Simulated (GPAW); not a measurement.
Runs of GPAW 26.7.0 on TiSe. The structure is hexagonal, space group P6_3/mmc (No. 194). Conventional cell: a = 3.559 Å, b = 3.559 Å, c = 6.220 Å, α = 90.00°, β = 90.00°, γ = 120.00°. Se (site symmetry -6m2) has 6 Ti at 2.58 Å as nearest neighbours. Around Ti (site symmetry -3m) lie 6 Se at 2.58 Å. 

```tsv
task	level	potentials or basis	cell	k mesh	band path	band points	gap on the mesh (eV)	pressure (GPa)
single point	PBEsol	PAW data sets generated in the run's folder for this functional, pw	as given	9 × 9 × 5	-	-	none	(a)
band structure	LDA	the program's PAW data sets (release 1.2.1) made for this functional, pw	as given	7 × 7 × 4	GMKGALHA,LM,KH	80	-	-4.1
single point	PBEsol	PAW data sets generated in the run's folder for this functional, pw	atoms moved at random, drawn with an rms of 0.05 Å	9 × 9 × 5	-	-	none	-0.4
band structure	PBEsol	PAW data sets generated in the run's folder for this functional, pw	as given	7 × 7 × 4	GMKGALHA,LM,KH	80	-	-0.7
```

Alike in all rows: no spin polarisation; cutoff (eV) 600; smearing fermi-dirac 0.05 eV.

Problem. Estimate the missing entries.

Solution. (a) -0.6.

A k mesh can miss the band edges, and the runs leave out spin-orbit coupling on Se.

A gap of «none» marks a metal or a gap under the smearing width.

Runs at the PBE level aren't shown here.

Wall times with 4 atoms in the input: PBEsol band structure, 2.2 min; LDA band structure, 2.3 min; PBEsol single point (2 runs), 85 s to 6 min each. They ran on one thread of Arm Neoverse V2. This isn't a like-for-like benchmark. The hosts were shared, so the times are rough.
